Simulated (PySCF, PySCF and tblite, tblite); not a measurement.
# C₇H₆O₃: telling isomers apart by computed NMR, part 3 of 4

PySCF and tblite. Atoms count from 0.

## 12. The ensemble, isomer C: properties at PBE0/pcSseg-1 in tetrahydrofuran

Job settings and geometry (Å):

```
{"job": {"study": "conf", "smiles": "CC(=O)c1cccc(=O)o1", "search": {"seed": 312, "n_embed": 60, "ff_keep": 14, "window": 2.5, "nmax": 3, "temps": [250, 298.15, 350], "t_ref": 298.15, "order": 0.001}, "level": {"nmr": {"xc": "PBE0", "basis": "pcSseg-1", "solvent": "tetrahydrofuran"}}, "kind": "conf"}, "charge": 0, "multiplicity": 1}
C      2.568574     0.626926     0.131814
C      1.707460    -0.596492     0.101976
O      2.122925    -1.729576     0.141396
C      0.236157    -0.331236     0.016886
C     -0.672945    -1.340662    -0.017296
C     -2.051254    -1.010450    -0.097817
C     -2.422329     0.289361    -0.138108
C     -1.440521     1.357691    -0.101262
O     -1.670839     2.537592    -0.132876
O     -0.118812     0.960348    -0.022426
H      2.292130     1.246413     0.982770
H      2.394496     1.216202    -0.766422
H      3.615507     0.345495     0.197629
H     -0.330567    -2.360877     0.016800
H     -2.784938    -1.802212    -0.125240
H     -3.452642     0.600420    -0.199235
```

Standard output:

```text
conformer  sym    E(xTB)   E(DFT)   G(298.15 K)  weight  dipole/D
    1     Cs      0.000    0.000    0.000   1.0000    2.903

mean shielding (ppm) by class
class atoms           250 K   298.15 K      350 K
  0 C  0            157.622    157.622    157.622
  1 C  1            -13.843    -13.843    -13.843
  2 O  2           -271.882   -271.882   -271.882
  3 C  3             23.934     23.934     23.934
  4 C  4              72.55      72.55      72.55
  5 C  5             34.245     34.245     34.245
  6 C  6             57.514     57.514     57.514
  7 C  7             22.125     22.125     22.125
  8 O  8            -52.127    -52.127    -52.127
  9 O  9             39.532     39.532     39.532
 10 H  10,11,12      28.916     28.916     28.916
 11 H  13            24.252     24.252     24.252
 12 H  14            23.608     23.608     23.608
 13 H  15            24.751     24.751     24.751
```

The search (ETKDG, MMFF94s, GFN2-xTB) embedded 60 structures, kept 2 distinct ones after the force field and 1 after xTB; 1 was carried on (window 2.5 kcal/mol at the search's own energies). Energies: PBE0/pcSseg-1 in tetrahydrofuran with D3(BJ).

The conformers at 298 K:

```csv
no.,group,mirror pair,ΔE xTB,ΔE DFT,ΔG,weight (%),μ (D),O2–C1–C3–O9 (°),"A, B, C (GHz)"
1,Cs,no,0.00,0.00,0.00,100.0,2.90,-180,"2.57, 1.06, 0.75"
```

Energies in kcal/mol. ΔG holds xTB vibrations and rotation, symmetry numbers and mirror pairs.

Shifts against references run at the same level ($^{1}$H TMS 31.70, $^{13}$C TMS 187.7, $^{17}$O H2O 343.0 ppm of shielding), by class of atoms, at 298 K:

```csv
atoms,environment,average
C1,ketone carbonyl carbon,201.5
C7,ring carbonyl carbon,165.6
C3,substituted aromatic carbon next to the ring oxygen,163.8
C5,aromatic CH,153.5
C6,aromatic CH,130.2
C4,aromatic CH,115.1
C0,methyl carbon α to a carbonyl,30.1
H14,hydrogen on an aromatic CH,8.09
H13,hydrogen on an aromatic CH,7.44
H15,hydrogen on an aromatic CH,6.94
"H10, H11, H12",hydrogen on a methyl carbon α to a carbonyl,2.78
O2,ketone oxygen,614.9
O8,carbonyl oxygen,395.1
O9,aromatic ring oxygen,303.5
```

Effective distances for nuclear Overhauser effects, ⟨r⁻⁶⟩^(−1/6) over all pairs of two classes (Å): H14···H15 2.49; H13···H14 2.52.

## 13. GFN2-xTB relaxation, isomer D, conformer 1

Job settings and geometry (Å):

```
{"job": {"xc": "GFN2-xTB", "basis": "xTB", "kind": "relax"}, "charge": 0, "multiplicity": 1}
C     -2.567100    -0.201600     0.407300
C     -1.385700    -0.816500    -0.275800
O     -1.512800    -1.815900    -0.983200
C     -0.031800    -0.207300    -0.077200
C      0.909500    -0.508800    -0.975500
C      2.227800     0.040200    -0.891700
C      2.510600     0.863100     0.120100
O      1.578500     1.208600     1.109900
C      0.305600     0.681400     1.064900
O     -0.519700     0.956200     1.941700
H     -2.544500     0.888900     0.324700
H     -2.624700    -0.515900     1.455300
H     -3.491500    -0.532800    -0.088100
H      0.708300    -1.164600    -1.828100
H      2.971400    -0.207300    -1.636000
H      3.458400     1.341400     0.320300
```

Standard output:

```text
step      E/eV     max force
  0    -822.03054    2.414
  1    -822.14716    2.888
  2    -822.23087    0.716
  3    -822.25399    0.451
  4    -822.27080    0.314
  5    -822.27520    0.313
  6    -822.27844    0.256
  7    -822.28157    0.152
  8    -822.28362    0.085
  9    -822.28425    0.077
 10    -822.28514    0.086
 11    -822.28609    0.114
 12    -822.28720    0.097
 13    -822.28813    0.076
 14    -822.28890    0.072
 15    -822.28959    0.073
 16    -822.29026    0.074
 17    -822.29082    0.067
 18    -822.29137    0.064
 19    -822.29197    0.071
 20    -822.29255    0.060
 21    -822.29296    0.051
 22    -822.29322    0.047
 23    -822.29346    0.042
 24    -822.29375    0.050
 25    -822.29405    0.048
 26    -822.29431    0.044
 27    -822.29452    0.037
 28    -822.29452    0.037
 29    -822.29462    0.035
 30    -822.29485    0.048
 31    -822.29494    0.049
 32    -822.29508    0.055
 33    -822.29527    0.038
 34    -822.29539    0.037
 35    -822.29555    0.049
 36    -822.29572    0.043
 37    -822.29597    0.047
 38    -822.29627    0.049
 39    -822.29652    0.041
 40    -822.29671    0.041
 41    -822.29688    0.040
 42    -822.29712    0.048
 43    -822.29742    0.055
 44    -822.29767    0.041
 45    -822.29782    0.033
 46    -822.29794    0.029
 47    -822.29806    0.036
 48    -822.29820    0.041
 49    -822.29837    0.038
 50    -822.29854    0.030
 51    -822.29872    0.033
 52    -822.29888    0.034
 53    -822.29905    0.037
 54    -822.29923    0.033
 55    -822.29939    0.032
 56    -822.29950    0.027
 57    -822.29958    0.020
 58    -822.29964    0.019
 59    -822.29969    0.018
 60    -822.29974    0.016
 61    -822.29979    0.016
 62    -822.29984    0.014
 63    -822.29987    0.012
 64    -822.29990    0.012
 65    -822.29992    0.011
 66    -822.29994    0.012
 67    -822.29995    0.011
 68    -822.29998    0.010
 69    -822.30000    0.010
 70    -822.30002    0.010
 71    -822.30004    0.012
 72    -822.30007    0.016
 73    -822.30011    0.018
 74    -822.30015    0.018
 75    -822.30019    0.018
 76    -822.30023    0.016
 77    -822.30026    0.010
 78    -822.30028    0.009
 79    -822.30030    0.009
 80    -822.30031    0.009
 81    -822.30033    0.009
 82    -822.30034    0.008
 83    -822.30036    0.008
 84    -822.30037    0.008
 85    -822.30037    0.006
 86    -822.30038    0.005
 87    -822.30038    0.006
 88    -822.30039    0.006
 89    -822.30039    0.005
 90    -822.30040    0.005
 91    -822.30040    0.004
 92    -822.30040    0.006
 93    -822.30041    0.007
 94    -822.30042    0.011
 95    -822.30044    0.013
 96    -822.30046    0.011
 97    -822.30049    0.013
 98    -822.30051    0.015
 99    -822.30055    0.022
100    -822.30061    0.028
101    -822.30068    0.026
102    -822.30073    0.025
103    -822.30076    0.014
104    -822.30078    0.015
105    -822.30082    0.016
106    -822.30086    0.021
107    -822.30090    0.024
108    -822.30095    0.024
109    -822.30099    0.019
110    -822.30102    0.020
111    -822.30105    0.022
112    -822.30109    0.020
113    -822.30114    0.017
114    -822.30120    0.016
115    -822.30124    0.016
116    -822.30128    0.015
117    -822.30131    0.015
118    -822.30132    0.017
119    -822.30134    0.011
120    -822.30135    0.011
121    -822.30136    0.006
122    -822.30137    0.008
123    -822.30138    0.009
124    -822.30139    0.006
125    -822.30140    0.005
126    -822.30140    0.004
127    -822.30140    0.005
128    -822.30141    0.004
```

The energy fell by 0.271 eV, and the atoms moved 0.21 Å (root mean square).

## 14. Shieldings, isomer D, conformer 1: PBE0/pcSseg-1 in tetrahydrofuran

Job settings and geometry (Å):

```
{"job": {"xc": "PBE0", "basis": "pcSseg-1", "solvent": "tetrahydrofuran", "kind": "nmr", "pop": false}, "charge": 0, "multiplicity": 1}
C     -2.543310    -0.276612     0.483063
C     -1.425651    -0.727750    -0.401343
O     -1.581349    -1.526069    -1.298917
C     -0.066491    -0.154543    -0.151604
C      0.942009    -0.524102    -0.997050
C      2.255197    -0.028202    -0.834302
C      2.473226     0.824740     0.192900
O      1.525932     1.204599     1.035249
C      0.209578     0.764288     0.943550
O     -0.554011     1.183727     1.772766
H     -2.646358     0.805078     0.433475
H     -2.319227    -0.524455     1.518356
H     -3.467643    -0.757791     0.173381
H      0.709166    -1.209422    -1.800430
H      3.049002    -0.316065    -1.500188
H      3.432331     1.271525     0.419681
```

Standard output:

```text
coarse grid: 14584 points
cycle   1  E = -495.0847235779  dE =  2.082e+00  |g| = 1.140e+00  |ddm| = 3.969e+00
cycle   2  E = -494.3887231103  dE =  6.960e-01  |g| = 2.220e+00  |ddm| = 3.884e+00
cycle   3  E = -495.3182443738  dE = -9.295e-01  |g| = 2.535e-01  |ddm| = 3.025e+00
cycle   4  E = -495.3294051868  dE = -1.116e-02  |g| = 1.085e-01  |ddm| = 2.642e-01
cycle   5  E = -495.3311877021  dE = -1.783e-03  |g| = 3.471e-02  |ddm| = 7.714e-02
cycle   6  E = -495.3314217803  dE = -2.341e-04  |g| = 1.005e-02  |ddm| = 3.388e-02
cycle   7  E = -495.3314403752  dE = -1.859e-05  |g| = 3.682e-03  |ddm| = 1.019e-02
cycle   8  E = -495.3314429231  dE = -2.548e-06  |g| = 8.813e-04  |ddm| = 3.962e-03
final grid: 144312 points
cycle   9  E = -495.4217948053  dE = -1.712e-05  |g| = 1.571e-02  |ddm| = 4.339e-02
cycle  10  E = -495.4216976581  dE =  9.715e-05  |g| = 2.782e-02  |ddm| = 3.755e-02
cycle  11  E = -495.4218399584  dE = -1.423e-04  |g| = 2.301e-03  |ddm| = 2.629e-02
cycle  12  E = -495.4218409456  dE = -9.872e-07  |g| = 4.231e-04  |ddm| = 2.221e-03
cycle  13  E = -495.4218409759  dE = -3.034e-08  |g| = 1.516e-04  |ddm| = 4.441e-04
cycle  14  E = -495.4218409804  dE = -4.506e-09  |g| = 4.737e-05  |ddm| = 1.695e-04
cycle  15  E = -495.4218409809  dE = -5.379e-10  |g| = 1.315e-05  |ddm| = 5.155e-05
converged SCF energy = -495.4218409809

GIAO shielding tensors (ppm)
atom      isotropic    diamagn.    paramagn.     s11        s22        s33       span
  0 C      151.805     251.353     -99.547    133.615    141.032    180.769     47.154
  1 C      -15.058     244.751    -259.809   -107.324    -41.080    103.230    210.555
  2 O     -249.213     403.139    -652.352   -762.231   -341.974    356.567   1118.798
  3 C       61.600     269.976    -208.375    -23.929     62.620    146.110    170.039
  4 C       28.203     250.989    -222.787    -90.180     -4.955    179.744    269.924
  5 C       73.790     258.070    -184.280    -31.638     76.522    176.487    208.125
  6 C       17.577     248.746    -231.169    -86.358     28.043    111.044    197.402
  7 O        8.089     399.322    -391.233   -205.240    -22.774    252.281    457.521
  8 C       20.442     246.239    -225.797    -82.745     69.564     74.507    157.251
  9 O      -54.819     404.082    -458.900   -298.555   -157.114    291.212    589.766
 10 H       28.645      30.085      -1.440     24.956     29.357     31.622      6.666
 11 H       28.522      29.984      -1.462     24.611     29.351     31.605      6.994
 12 H       29.350      27.494       1.856     25.486     28.111     34.455      8.969
 13 H       22.779      33.117     -10.339     19.939     21.335     27.062      7.123
 14 H       24.746      29.710      -4.963     22.864     24.948     26.426      3.562
 15 H       23.417      26.886      -3.469     19.891     24.634     25.726      5.836
```

Run time: 42 s. Hardware: 1 thread of Intel Xeon Platinum 8259CL at 2.50GHz, shared host; peak memory 1.1 GiB.

This run: HOMO -7.29 eV, LUMO -2.45 eV; dipole 5.10 D.

## 15. Boltzmann average, isomer D: properties at PBE0/pcSseg-1 in tetrahydrofuran

Job settings and geometry (Å):

```
{"job": {"study": "conf", "smiles": "CC(=O)c1cccoc1=O", "search": {"seed": 312, "n_embed": 60, "ff_keep": 14, "window": 2.5, "nmax": 3, "temps": [250, 298.15, 350], "t_ref": 298.15, "order": 0.001}, "level": {"nmr": {"xc": "PBE0", "basis": "pcSseg-1", "solvent": "tetrahydrofuran"}}, "kind": "conf"}, "charge": 0, "multiplicity": 1}
C     -2.543310    -0.276612     0.483063
C     -1.425651    -0.727750    -0.401343
O     -1.581349    -1.526069    -1.298917
C     -0.066491    -0.154543    -0.151604
C      0.942009    -0.524102    -0.997050
C      2.255197    -0.028202    -0.834302
C      2.473226     0.824740     0.192900
O      1.525932     1.204599     1.035249
C      0.209578     0.764288     0.943550
O     -0.554011     1.183727     1.772766
H     -2.646358     0.805078     0.433475
H     -2.319227    -0.524455     1.518356
H     -3.467643    -0.757791     0.173381
H      0.709166    -1.209422    -1.800430
H      3.049002    -0.316065    -1.500188
H      3.432331     1.271525     0.419681
```

Standard output:

```text
conformer  sym    E(xTB)   E(DFT)   G(298.15 K)  weight  dipole/D
    1     Cs      0.000    0.000    0.000   1.0000    5.105

mean shielding (ppm) by class
class atoms           250 K   298.15 K      350 K
  0 C  0            151.805    151.805    151.805
  1 C  1            -15.058    -15.058    -15.058
  2 O  2           -249.213   -249.213   -249.213
  3 C  3               61.6       61.6       61.6
  4 C  4             28.203     28.203     28.203
  5 C  5              73.79      73.79      73.79
  6 C  6             17.577     17.577     17.577
  7 O  7              8.089      8.089      8.089
  8 C  8             20.442     20.442     20.442
  9 O  9            -54.819    -54.819    -54.819
 10 H  10,11,12      28.839     28.839     28.839
 11 H  13            22.779     22.779     22.779
 12 H  14            24.746     24.746     24.746
 13 H  15            23.417     23.417     23.417
```

The search (ETKDG, MMFF94s, GFN2-xTB) embedded 60 structures, kept 1 distinct ones after the force field and 1 after xTB; 1 was carried on (window 2.5 kcal/mol at the search's own energies). Energies: PBE0/pcSseg-1 in tetrahydrofuran with D3(BJ).

Conformer by conformer (298 K):

| no. | group | mirror pair | ΔE xTB | ΔE DFT | ΔG | weight (%) | μ (D) | O2–C1–C3–C4 (°) | A, B, C (GHz) |
| --- | --- | --- | --- | --- | --- | --- | --- | --- | --- |
| 1 | Cs | no | 0.00 | 0.00 | 0.00 | 100.0 | 5.11 | 3 | 2.39, 1.22, 0.81 |

Energies in kcal/mol. ΔG holds xTB vibrations and rotation, symmetry numbers and mirror pairs.

Shifts against references run at the same level ($^{1}$H TMS 31.70, $^{13}$C TMS 187.7, $^{17}$O H2O 343.0 ppm of shielding), by class of atoms, at 298 K:

```
        atoms                                         environment  average
           C1                              ketone carbonyl carbon    202.8
           C6                 aromatic CH next to the ring oxygen    170.1
           C8                                ring carbonyl carbon    167.3
           C4                                         aromatic CH    159.5
           C3                         substituted aromatic carbon    126.1
           C5                                         aromatic CH    113.9
           C0                       methyl carbon α to a carbonyl     35.9
          H13                          hydrogen on an aromatic CH     8.92
          H15  hydrogen on an aromatic CH next to the ring oxygen     8.28
          H14                          hydrogen on an aromatic CH     6.95
H10, H11, H12         hydrogen on a methyl carbon α to a carbonyl     2.86
           O2                                       ketone oxygen    592.2
           O9                                     carbonyl oxygen    397.8
           O7                                aromatic ring oxygen    334.9
```

Effective distances for nuclear Overhauser effects, ⟨r⁻⁶⟩^(−1/6) over all pairs of two classes (Å): H13···H14 2.52; H14···H15 2.52.

## 16. Shieldings, isomer C, conformer 1: PBE0/pcSseg-1 in water

Job settings and geometry (Å):

```
{"job": {"xc": "PBE0", "basis": "pcSseg-1", "solvent": "water", "kind": "nmr", "pop": false}, "charge": 0, "multiplicity": 1}
C      2.573389     0.634626     0.131784
C      1.714055    -0.594846     0.102549
O      2.138716    -1.721203     0.142822
C      0.238718    -0.349617     0.017313
C     -0.677247    -1.350550    -0.017376
C     -2.056092    -1.008267    -0.098233
C     -2.419780     0.294249    -0.138325
C     -1.436175     1.367172    -0.101175
O     -1.675336     2.542564    -0.132576
O     -0.120491     0.943646    -0.022513
H      2.294782     1.250622     0.986293
H      2.396187     1.220915    -0.769424
H      3.622189     0.355213     0.196929
H     -0.348864    -2.380841     0.016671
H     -2.796751    -1.800097    -0.126429
H     -3.454899     0.605358    -0.199721
```

Standard output:

```text
coarse grid: 14584 points
cycle   1  E = -495.0934413075  dE =  2.038e+00  |g| = 1.128e+00  |ddm| = 3.891e+00
cycle   2  E = -494.4402910161  dE =  6.532e-01  |g| = 2.166e+00  |ddm| = 3.293e+00
cycle   3  E = -495.3205413282  dE = -8.803e-01  |g| = 2.547e-01  |ddm| = 2.511e+00
cycle   4  E = -495.3314824019  dE = -1.094e-02  |g| = 1.130e-01  |ddm| = 2.567e-01
cycle   5  E = -495.3334551724  dE = -1.973e-03  |g| = 3.345e-02  |ddm| = 8.053e-02
cycle   6  E = -495.3336832244  dE = -2.281e-04  |g| = 9.423e-03  |ddm| = 3.031e-02
cycle   7  E = -495.3337003503  dE = -1.713e-05  |g| = 3.387e-03  |ddm| = 9.835e-03
cycle   8  E = -495.3337023153  dE = -1.965e-06  |g| = 8.924e-04  |ddm| = 3.668e-03
final grid: 144312 points
cycle   9  E = -495.4246268749  dE = -1.445e-05  |g| = 1.632e-02  |ddm| = 4.289e-02
cycle  10  E = -495.4245266066  dE =  1.003e-04  |g| = 2.849e-02  |ddm| = 3.515e-02
cycle  11  E = -495.4246760800  dE = -1.495e-04  |g| = 2.151e-03  |ddm| = 2.403e-02
cycle  12  E = -495.4246768868  dE = -8.068e-07  |g| = 4.413e-04  |ddm| = 2.068e-03
cycle  13  E = -495.4246769182  dE = -3.138e-08  |g| = 1.784e-04  |ddm| = 4.591e-04
cycle  14  E = -495.4246769247  dE = -6.504e-09  |g| = 5.404e-05  |ddm| = 1.636e-04
cycle  15  E = -495.4246769253  dE = -6.330e-10  |g| = 1.764e-05  |ddm| = 5.537e-05
converged SCF energy = -495.4246769253

GIAO shielding tensors (ppm)
atom      isotropic    diamagn.    paramagn.     s11        s22        s33       span
  0 C      157.046     251.695     -94.649    134.031    149.378    187.728     53.697
  1 C      -13.979     247.193    -261.172   -108.765    -27.027     93.856    202.621
  2 O     -264.498     401.236    -665.735   -795.799   -355.046    357.350   1153.149
  3 C       24.397     257.932    -233.535    -65.091     38.509     99.773    164.864
  4 C       71.887     255.072    -183.186    -27.680     56.024    187.316    214.996
  5 C       33.218     252.674    -219.456    -88.769     17.050    171.374    260.143
  6 C       56.087     257.271    -201.184    -40.360     58.360    150.262    190.622
  7 C       22.253     243.769    -221.516    -75.605     70.794     71.570    147.175
  8 O      -39.576     399.947    -439.523   -257.769   -137.587    276.627    534.396
  9 O       38.472     408.434    -369.961   -150.978     19.847    246.548    397.527
 10 H       28.609      29.622      -1.012     24.681     29.044     32.103      7.423
 11 H       28.615      29.602      -0.986     24.698     29.021     32.127      7.430
 12 H       29.341      27.033       2.308     25.629     27.711     34.684      9.055
 13 H       24.143      32.663      -8.520     21.202     24.366     26.859      5.657
 14 H       23.408      28.767      -5.359     21.224     22.741     26.259      5.035
 15 H       24.632      28.702      -4.070     21.822     24.256     27.819      5.997
```

It took 42 s on 1 thread of Intel Xeon Platinum 8259CL at 2.50GHz, shared host; peak memory 1.1 GiB.

Key values: HOMO -7.26 eV, LUMO -2.60 eV; dipole 3.06 D.

## 17. Single-point energy, isomer C, conformer 1: OLYP/pcseg-1 in water

The job, as its differences from that of step 16:

```diff
@@ -1,2 +1,2 @@
-{"job": {"xc": "PBE0", "basis": "pcSseg-1", "solvent": "water", "kind": "nmr", "pop": false}, "charge": 0, "multiplicity": 1}
+{"job": {"xc": "OLYP", "basis": "pcseg-1", "solvent": "water", "kind": "sp"}, "charge": 0, "multiplicity": 1}
 C      2.573389     0.634626     0.131784
```

Standard output:

```text
coarse grid: 14584 points
cycle   1  E = -495.4166256915  dE =  1.742e+00  |g| = 1.147e+00  |ddm| = 4.540e+00
cycle   2  E = -493.9460376474  dE =  1.471e+00  |g| = 2.858e+00  |ddm| = 5.093e+00
cycle   3  E = -495.6179442858  dE = -1.672e+00  |g| = 5.141e-01  |ddm| = 4.242e+00
cycle   4  E = -495.6706273587  dE = -5.268e-02  |g| = 1.990e-01  |ddm| = 6.428e-01
cycle   5  E = -495.6758365915  dE = -5.209e-03  |g| = 1.075e-01  |ddm| = 2.437e-01
cycle   6  E = -495.6783096829  dE = -2.473e-03  |g| = 3.517e-02  |ddm| = 1.338e-01
cycle   7  E = -495.6786006176  dE = -2.909e-04  |g| = 8.718e-03  |ddm| = 4.866e-02
cycle   8  E = -495.6786155251  dE = -1.491e-05  |g| = 2.682e-03  |ddm| = 1.042e-02
cycle   9  E = -495.6786169950  dE = -1.470e-06  |g| = 9.287e-04  |ddm| = 3.598e-03
final grid: 144312 points
cycle  10  E = -495.7785143612  dE =  5.195e-05  |g| = 3.166e-02  |ddm| = 7.675e-02
cycle  11  E = -495.7774603310  dE =  1.054e-03  |g| = 7.870e-02  |ddm| = 1.042e-01
cycle  12  E = -495.7786999414  dE = -1.240e-03  |g| = 7.452e-03  |ddm| = 8.212e-02
cycle  13  E = -495.7787112310  dE = -1.129e-05  |g| = 7.759e-04  |ddm| = 7.911e-03
cycle  14  E = -495.7787113334  dE = -1.024e-07  |g| = 4.144e-04  |ddm| = 1.155e-03
cycle  15  E = -495.7787113680  dE = -3.461e-08  |g| = 1.736e-04  |ddm| = 5.383e-04
cycle  16  E = -495.7787113759  dE = -7.956e-09  |g| = 3.867e-05  |ddm| = 2.211e-04
cycle  17  E = -495.7787113762  dE = -2.261e-10  |g| = 2.385e-05  |ddm| = 5.759e-05
converged SCF energy = -495.7787113762
```

Run time: 17 s. Hardware: 1 thread of Intel Xeon Platinum 8259CL at 2.50GHz, shared host; peak memory 0.66 GiB.

In short: HOMO -6.06 eV, LUMO -3.19 eV; dipole 2.86 D.

[end of part 3 of 4]
